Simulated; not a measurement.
# NiTe2: single point

Aim: for NiTe2, one run (single point).

Program: an electronic-structure code. Level of theory: DFT PBEsol, spin-orbit coupling, plane waves, PAW. These are calculated values, not measurements.

### Step 1. Starting point

The structure is trigonal, space group P-3m1 (No. 164). Conventional cell: a = 3.855 Å, b = 3.855 Å, c = 5.266 Å, α = 90.00°, β = 90.00°, γ = 120.00°. Ni (site symmetry -3m) has 6 Te at 2.60 Å as nearest neighbours. Te (site symmetry 3m) is surrounded by 3 Ni at 2.60 Å.

As a file:

```xyz
3
Lattice="3.8550 0.0000 0.0000 -1.9275 3.3385 0.0000 0.0000 0.0000 5.2659" Properties=species:S:1:pos:R:3 pbc="T T T"
Ni    0.0000    0.0000    0.0000
Te    0.0000    2.2257    1.3428
Te    1.9275    1.1128    3.9231
```

### Step 2. Single point: NiTe2

Input file input.yaml:

```yaml
crystal:
  lattice:
    - [3.855, 0.0, 0.0]
    - [-1.9275, 3.3385279316, 0.0]
    - [0.0, 0.0, 5.2659]
  atoms:
    - { symbol: Ni, position: [0.0, 0.0, 0.0] }
    - { symbol: Te, position: [0.3333333333, 0.6666666667, 0.255] }
    - { symbol: Te, position: [0.6666666667, 0.3333333333, 0.745] }
scf:
  occupations: { method: gaussian, width: 0.03 }
output:
  eigenstates: { nscf_kmesh: { grid: [30, 30, 24] } }
hamiltonian:
  xc: pbesol
kpoints:
  mp_grid: { grid: [15, 15, 12] }
magnetization:
  noncollinear: true
  spin_orbit: true
```

Started as:

```console
dft run input.yaml --threads 4 --pin off --max-ram 12288MiB --backend cpu --events-out ev --progress --plain --runs-dir out
```

Log:

```text
Warning: RAYON_NUM_THREADS=4 ignored (pool sized by the plan → 4); use --threads N
Engine: dft, x86_64-unknown-linux-gnu
Pseudopotentials: kind: paw_fr
Pseudopotential: Ni, paw_fr, valence charge 18, recommended cutoff 420 eV (normal), Ni.paw#standard-fr
Pseudopotential: Te, paw_fr, valence charge 16, recommended cutoff 420 eV (normal), Te.paw#standard-fr
Functional definition: PBEsol
  exchange = pbesol_x
  correlation = pbesol_c
non-collinear run that drives no moment, with spin-orbit: no starting moment large enough to seed its density (crystal.atoms[].spin), no starting occupations that ask for one, no magnetisation constraint and no magnetic field, so the semilocal B_xc is pinned to zero
Crystal: 3 atoms, lattice volume = 67.772 Å³
Basis set: ecut = 420 eV, 1325 PW (Γ)
Bands: 60, of which v1, the nominal top of the filled ones, is band 50 counted from 1 (49 counted from 0)
Symmetry: 12 space group operations + 12 with time reversal
Magnetic group: BNS 164.86 (UNI 1316), of the structure as read, at distance tolerance 4.1e-5 Å
k-points: 284 of 2700
Projection manifold: j_resolved (fully-relativistic pseudo-atomic orbitals)
Non-local potential: Ni, projectors of the file, l = 0: 3, l = 1: 4, l = 2: 6, l = 3: 2
Non-local potential: Te, projectors of the file, l = 0: 2, l = 1: 4, l = 2: 4, l = 3: 4
PAW form: soft (Blöchl's): semilocal exchange-correlation on the pseudo side does not see the compensation charge
PAW frozen core: Ni, regenerated for the run's functional, and the local potential with it (the file was generated under x = pbe(κ = 0.804, μ = 0.2195149727645171), c = pbe(β = 0.06672455060314922))
PAW frozen core: Te, regenerated for the run's functional, and the local potential with it (the file was generated under x = pbe(κ = 0.804, μ = 0.2195149727645171), c = pbe(β = 0.06672455060314922))
PAW one-centre angular grid: Ni, 590 points (default); XC on 64 Gauss nodes
PAW one-centre angular grid: Te, 590 points (default); XC on 64 Gauss nodes
Initial density: superposition of atomic densities (chi_scale 0.1, normalization cell, long waves kept (reshape's long-wave potential 0.01 eV rms))
Initial wavefunctions: pseudopotential atomic-orbital guess
Functional: x = pbesol(κ = 0.804, μ = 0.12345679012345678), c = pbesol(β = 0.046)
SCF iter   1: F=—  HF=-19618.298275 eV  |F-HF|=—  |Δ(HF+E_count)|=         —  Δρ=1.91e-1  dr2=2.60e1  dr2_m=0.00e0 (ungated)  ethr=3.10e-3  |M|=0.00e0 ∫|m|=0.00e0 μB  |m|>n=0.0e0 m-floor=0.0e0 τ_xc=0.0e0  β_m=0.30  ⟨swp⟩=9.4  Hψ=44138  notcnv=0  defer=4
preconditioner: auto → Kerker (q_TF=auto, 2.593 Å⁻¹)  [metal: Δε(μ)=0.005 eV  Ē_g=9.387 eV  σ=0.030 eV  W_gap=0.09  n_scr=22 (ndim 8)  ℏωp=21.2 eV  f_vac=0.002  D(μ)=1.48/eV (n_scr^D=8)]
spin=Noncollinear: Kerker preconditioning applied to the charge; magnetization (m_x, m_y, m_z) channels mix plain (no charge-response kernel on spin).
SCF iter   2: F=—  HF=-19615.338440 eV  |F-HF|=—  |Δ(HF+E_count)|=    2.96e0  Δρ=6.66e-2  dr2=1.91e0  dr2_m=0.00e0 (ungated)  ethr=3.10e-3  |M|=0.00e0 ∫|m|=0.00e0 μB  |m|>n=0.0e0 m-floor=0.0e0 τ_xc=0.0e0  β_m=0.28  ⟨swp⟩=3.1  Hψ=19556  notcnv=0  defer=1410
SCF iter   3: F=—  HF=-19614.922560 eV  |F-HF|=—  |Δ(HF+E_count)|=   4.16e-1  Δρ=3.65e-2  dr2=2.54e0  dr2_m=0.00e0 (ungated)  ethr=3.10e-3  |M|=0.00e0 ∫|m|=0.00e0 μB  |m|>n=0.0e0 m-floor=0.0e0 τ_xc=0.0e0  β_m=0.44  ⟨swp⟩=2.0  Hψ=12699  notcnv=0  defer=1440
SCF iter   4: F=—  HF=-19614.533318 eV  |F-HF|=—  |Δ(HF+E_count)|=   3.89e-1  Δρ=6.87e-2  dr2=1.94e0  dr2_m=0.00e0 (ungated)  ethr=3.10e-3  |M|=0.00e0 ∫|m|=0.00e0 μB  |m|>n=0.0e0 m-floor=0.0e0 τ_xc=0.0e0  β_m=0.72  ⟨swp⟩=2.9  Hψ=11565  notcnv=0  defer=1438
SCF iter   5: F=—  HF=-19614.445040 eV  |F-HF|=—  |Δ(HF+E_count)|=   8.83e-2  Δρ=2.35e-2  dr2=1.90e-1  dr2_m=0.00e0 (ungated)  ethr=3.10e-3  |M|=0.00e0 ∫|m|=0.00e0 μB  |m|>n=0.0e0 m-floor=0.0e0 τ_xc=0.0e0  β_m=0.65  ⟨swp⟩=2.0  Hψ=10579  notcnv=0  defer=1430
SCF iter   6: F=—  HF=-19614.444358 eV  |F-HF|=—  |Δ(HF+E_count)|=   6.81e-4  Δρ=2.52e-2  dr2=6.01e-1  dr2_m=0.00e0 (ungated)  ethr=3.79e-4  |M|=0.00e0 ∫|m|=0.00e0 μB  |m|>n=0.0e0 m-floor=0.0e0 τ_xc=0.0e0  β_m=0.82  ⟨swp⟩=2.0  Hψ=15307  notcnv=0  defer=1432
SCF iter   7: F=—  HF=-19614.415315 eV  |F-HF|=—  |Δ(HF+E_count)|=   2.90e-2  Δρ=2.14e-2  dr2=3.97e-1  dr2_m=0.00e0 (ungated)  ethr=3.79e-4  |M|=0.00e0 ∫|m|=0.00e0 μB  |m|>n=0.0e0 m-floor=0.0e0 τ_xc=0.0e0  β_m=0.64  ⟨swp⟩=2.0  Hψ=10494  notcnv=0  defer=1420
SCF iter   8: F=—  HF=-19614.376969 eV  |F-HF|=—  |Δ(HF+E_count)|=   3.83e-2  Δρ=7.98e-3  dr2=5.56e-2  dr2_m=0.00e0 (ungated)  ethr=3.79e-4  |M|=0.00e0 ∫|m|=0.00e0 μB  |m|>n=0.0e0 m-floor=0.0e0 τ_xc=0.0e0  β_m=0.68  ⟨swp⟩=2.0  Hψ=8565  notcnv=0  defer=1420
SCF iter   9: F=—  HF=-19614.371398 eV  |F-HF|=—  |Δ(HF+E_count)|=   5.57e-3  Δρ=1.28e-3  dr2=1.38e-3  dr2_m=0.00e0 (ungated)  ethr=1.11e-4  |M|=0.00e0 ∫|m|=0.00e0 μB  |m|>n=0.0e0 m-floor=0.0e0 τ_xc=0.0e0  β_m=0.84  ⟨swp⟩=2.0  Hψ=8625  notcnv=0  defer=1436
SCF iter  10: F=—  HF=-19614.371419 eV  |F-HF|=—  |Δ(HF+E_count)|=   2.13e-5  Δρ=2.03e-4  dr2=2.21e-5  dr2_m=0.00e0 (ungated)  ethr=2.75e-6  |M|=0.00e0 ∫|m|=0.00e0 μB  |m|>n=0.0e0 m-floor=0.0e0 τ_xc=0.0e0  β_m=0.92  ⟨swp⟩=1.8  Hψ=9900  notcnv=0  defer=1436
SCF iter  11: F=—  HF=-19614.371418 eV  |F-HF|=—  |Δ(HF+E_count)|=   7.06e-7  Δρ=4.93e-5  dr2=1.75e-6  dr2_m=0.00e0 (ungated)  ethr=4.42e-8  |M|=0.00e0 ∫|m|=0.00e0 μB  |m|>n=0.0e0 m-floor=0.0e0 τ_xc=0.0e0  β_m=0.96  ⟨swp⟩=2.0  Hψ=10271  notcnv=0  defer=1436
SCF iter  12: F=—  HF=-19614.371418 eV  |F-HF|=—  |Δ(HF+E_count)|=   1.75e-7  Δρ=1.13e-5  dr2=1.14e-7  dr2_m=0.00e0 (ungated)  ethr=3.51e-9  |M|=0.00e0 ∫|m|=0.00e0 μB  |m|>n=0.0e0 m-floor=0.0e0 τ_xc=0.0e0  β_m=0.98  ⟨swp⟩=2.0  Hψ=10395  notcnv=0  defer=1436
SCF iter  13: F=—  HF=-19614.371418 eV  |F-HF|=—  |Δ(HF+E_count)|=   3.33e-8  Δρ=2.35e-5  dr2=2.75e-7  dr2_m=0.00e0 (ungated)  ethr=2.00e-10  |M|=0.00e0 ∫|m|=0.00e0 μB  |m|>n=0.0e0 m-floor=0.0e0 τ_xc=0.0e0  β_m=0.98  ⟨swp⟩=11.0  Hψ=33700  notcnv=0
SCF iter  14: F=-19614.371418 eV  HF=-19614.371418 eV  |F-HF|=3.46e-8  |Δ(HF+E_count)|=   1.83e-8  Δρ=7.05e-6  dr2=3.31e-8  dr2_m=0.00e0 (ungated)  ethr=2.00e-10  |M|=0.00e0 ∫|m|=0.00e0 μB  |m|>n=0.0e0 m-floor=0.0e0 τ_xc=0.0e0  ⟨swp⟩=1.0  Hψ=19419  notcnv=0
SCF 1 converged in 14 iterations: F = -19614.371418 eV  dr2 = 3.31e-8
NSCF: frozen V_eff on 2008 k-points
SCF converged after 14 iterations
Magnetization: |M| = 0.0000 μB,  M = (+0.0000, +0.0000, +0.0000) μB
Absolute magnetization: 0.0000 μB (∫|m|)
  site 0: m = (+0.0000, +0.0000, +0.0000) μB, |m| = 0.0000 μB  (R = 1.07 Å)
  site 1: m = (+0.0000, +0.0000, +0.0000) μB, |m| = 0.0000 μB  (R = 1.07 Å)
  site 2: m = (+0.0000, +0.0000, +0.0000) μB, |m| = 0.0000 μB  (R = 1.07 Å)
Free energy (F): -19614.371418 eV
Harris-Foulkes:  -19614.371418 eV  (|F-HF|=3.46e-8)
Internal energy: -19614.370714 eV  (E = F + TS)
E sigma→0 (E₀):  -19614.371066 eV
Entropy (-TS):   -0.000704 eV (-0.235 meV/atom)
Fermi energy:    12.290560 eV
--- Per-component energies (eV) ---
  E_band       = -813.375100
  E_kinetic    = 647.154534
  E_local      = -6937.494516  (includes V_loc(G=0)·N_el)
  E_nonlocal   = 24.591765
  E_hartree    = 3530.661831
  E_xc         = -332.055321
  E_vxc        = -318.664424  (∫ρ·V_xc dr)
  E_paw        = -10773.727765  (= ΣΔE_a)
  E_vpaw       = -1290.302074  (= ΣTr[D̂ρ^β])
  E_aug_tail   = 0.000182  (compensation charges beyond the density's cutoff)
  E_ewald      = -5774.456667
  E_core_change = 0.955242  (= ΣΔE_core)
  E_smearing   = -0.000704  (= −TS)
  E_closure    = 0.000000  (closes the sum)
  Σ components = -19614.371418   (vs F -19614.371418, Δ=0.00e0)
--- Band table (eV; the first three rows and the last of 284) ---
  k-point 0: bands = ["-90.8294", "-90.8294", "-52.8714", "-52.8714", "-50.6808", "-50.6808", "-50.6689", "-50.6689", "-25.7298", "-25.7298", "-25.7177", "-25.7177", "-25.7035", "-25.7035", "-25.6988", "-25.6988", "-24.2618", "-24.2618", "-24.2578", "-24.2578", "-24.2534", "-24.2534", "-24.2375", "-24.2375", "-24.2283", "-24.2283", "-24.2281", "-24.2281", "-1.4941", "-1.4941", "1.8611", "1.8611", "6.1031", "6.1031", "8.6803", "8.6803", "8.8275", "8.8275", "10.1728", "10.1728", "10.2171", "10.2171", "10.6499", "10.6499", "12.1199", "12.1199", "12.9387", "12.9387", "12.9718", "12.9718", "13.3636", "13.3636", "14.7391", "14.7391", "15.8080", "15.8080", "17.6893", "17.6893", "18.6975", "18.6975"]
  k-point 1: bands = ["-90.8294", "-90.8294", "-52.8714", "-52.8714", "-50.6808", "-50.6808", "-50.6689", "-50.6689", "-25.7296", "-25.7296", "-25.7179", "-25.7179", "-25.7034", "-25.7034", "-25.6989", "-25.6989", "-24.2617", "-24.2617", "-24.2575", "-24.2575", "-24.2536", "-24.2536", "-24.2378", "-24.2378", "-24.2284", "-24.2284", "-24.2278", "-24.2278", "-1.4612", "-1.4612", "1.7380", "1.7380", "6.2745", "6.2745", "8.6892", "8.6892", "8.8340", "8.8340", "10.1723", "10.1723", "10.2159", "10.2159", "10.6482", "10.6482", "12.0611", "12.0611", "12.8529", "12.8529", "13.0323", "13.0323", "13.4625", "13.4625", "14.5434", "14.5434", "15.8532", "15.8532", "17.7755", "17.7755", "18.6062", "18.6062"]
  k-point 2: bands = ["-90.8294", "-90.8294", "-52.8714", "-52.8714", "-50.6808", "-50.6808", "-50.6689", "-50.6689", "-25.7290", "-25.7290", "-25.7185", "-25.7185", "-25.7032", "-25.7032", "-25.6991", "-25.6991", "-24.2615", "-24.2615", "-24.2565", "-24.2565", "-24.2542", "-24.2542", "-24.2388", "-24.2388", "-24.2285", "-24.2285", "-24.2274", "-24.2274", "-1.3632", "-1.3632", "1.4214", "1.4214", "6.7328", "6.7328", "8.7142", "8.7142", "8.8519", "8.8519", "10.1710", "10.1710", "10.2125", "10.2125", "10.6412", "10.6412", "11.9262", "11.9262", "12.6980", "12.6980", "13.1600", "13.1600", "13.6551", "13.6551", "14.0549", "14.0549", "15.9876", "15.9876", "17.9637", "17.9637", "18.3866", "18.3866"]
  k-point 283: bands = ["-90.8294", "-90.8294", "-52.8716", "-52.8716", "-50.6812", "-50.6812", "-50.6690", "-50.6690", "-25.7239", "-25.7239", "-25.7232", "-25.7232", "-25.6986", "-25.6986", "-25.6979", "-25.6979", "-24.2608", "-24.2608", "-24.2556", "-24.2556", "-24.2484", "-24.2484", "-24.2431", "-24.2431", "-24.2240", "-24.2240", "-24.2238", "-24.2238", "1.1952", "1.1952", "1.1988", "1.1988", "6.6781", "6.6781", "6.8551", "6.8551", "7.2449", "7.2449", "8.2891", "8.2891", "9.7667", "9.7667", "9.8323", "9.8323", "10.3407", "10.3407", "10.5946", "10.5946", "10.6711", "10.6711", "14.2725", "14.2725", "14.5293", "14.5293", "19.0631", "19.0631", "19.0724", "19.0724", "19.3716", "19.3716"]
```

It took 8.7 min on 4 threads of Intel Xeon Platinum 8259CL at 2.50GHz (Skylake/Cascade Lake), shared host; peak memory 6.2 GiB.

### Step 3. Results

```
step  volume (Å³/atom)  pressure (GPa)  energy (eV)  gap on the mesh (eV)     time
   2             22.59             n/a   -19614.371                  0.00  8.7 min
```

The values hold for the settings typed; their convergence was not tested in this session.
